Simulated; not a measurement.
# HgP3: the cost of one run

Program: an electronic-structure code. Level of theory: DFT PBE, scalar-relativistic, plane waves, PAW. These are calculated values, not measurements.

**1. The system as given**

The structure is cubic, space group Pm-3n (No. 223). The conventional cell has a = 5.419 Å, b = 5.419 Å, c = 5.419 Å, α = 90.00°, β = 90.00°, γ = 90.00°. Hg (site symmetry m-3) has 12 P at 3.03 Å as nearest neighbours. P (site symmetry -4m2) has 2 P at 2.71 Å and 4 Hg at 3.03 Å as nearest neighbours.

Structure file:

```cif
data_structure
_symmetry_space_group_name_H-M 'P 1'
_symmetry_Int_Tables_number 1
_cell_length_a 5.4188
_cell_length_b 5.4188
_cell_length_c 5.4188
_cell_angle_alpha 90.000
_cell_angle_beta 90.000
_cell_angle_gamma 90.000
_cell_volume 159.12
loop_
_atom_site_label
_atom_site_type_symbol
_atom_site_fract_x
_atom_site_fract_y
_atom_site_fract_z
_atom_site_occupancy
Hg1 Hg 0.00000 0.00000 0.00000 1
Hg2 Hg 0.50000 0.50000 0.50000 1
P1 P 0.00000 0.50000 0.25000 1
P2 P 0.00000 0.50000 0.75000 1
P3 P 0.25000 0.00000 0.50000 1
P4 P 0.75000 0.00000 0.50000 1
P5 P 0.50000 0.75000 0.00000 1
P6 P 0.50000 0.25000 0.00000 1
```

This is candidate A: A15 type (Pm-3n, No. 223).

(A quick probe on a coarse mesh, which set the mesh and smearing, is not shown.)

**3. Rough relaxation on the coarse mesh (candidate A)**

Input file input.yaml:

```yaml
crystal:
  lattice:
    - [5.4188346108, 0.0, 0.0]
    - [0.0, 5.4188346108, 0.0]
    - [0.0, 0.0, 5.4188346108]
  atoms:
    - { symbol: Hg, position: [0.0, 0.0, 0.0] }
    - { symbol: Hg, position: [0.5, 0.5, 0.5] }
    - { symbol: P, position: [0.0, 0.5, 0.25] }
    - { symbol: P, position: [0.0, 0.5, 0.75] }
    - { symbol: P, position: [0.25, 0.0, 0.5] }
    - { symbol: P, position: [0.75, 0.0, 0.5] }
    - { symbol: P, position: [0.5, 0.75, 0.0] }
    - { symbol: P, position: [0.5, 0.25, 0.0] }
basis:
  ecutwfc: 420
kpoints:
  mp_grid: { grid: [4, 4, 4] }
hamiltonian:
  xc: pbe
scf:
  occupations: { method: gaussian, width: 0.1 }
  lower_state_search: "off"
output:
  forces: true
  stress: true
  eigenvalues: true
relax:
  adjacent_minimum: "off"
  f_tol: 0.04
  max_steps: 70
  cell: { stress_tol: 0.4 }
```

The run is started by

```bash
dft run input.yaml --threads 1 --pin off --max-ram 2560MiB --backend cpu --events-out ev --progress --plain --runs-dir out
```

What time and memory should one allow on 1 thread of Arm Neoverse V2, shared host?

About 20 s, with a peak of 0.4 GiB.
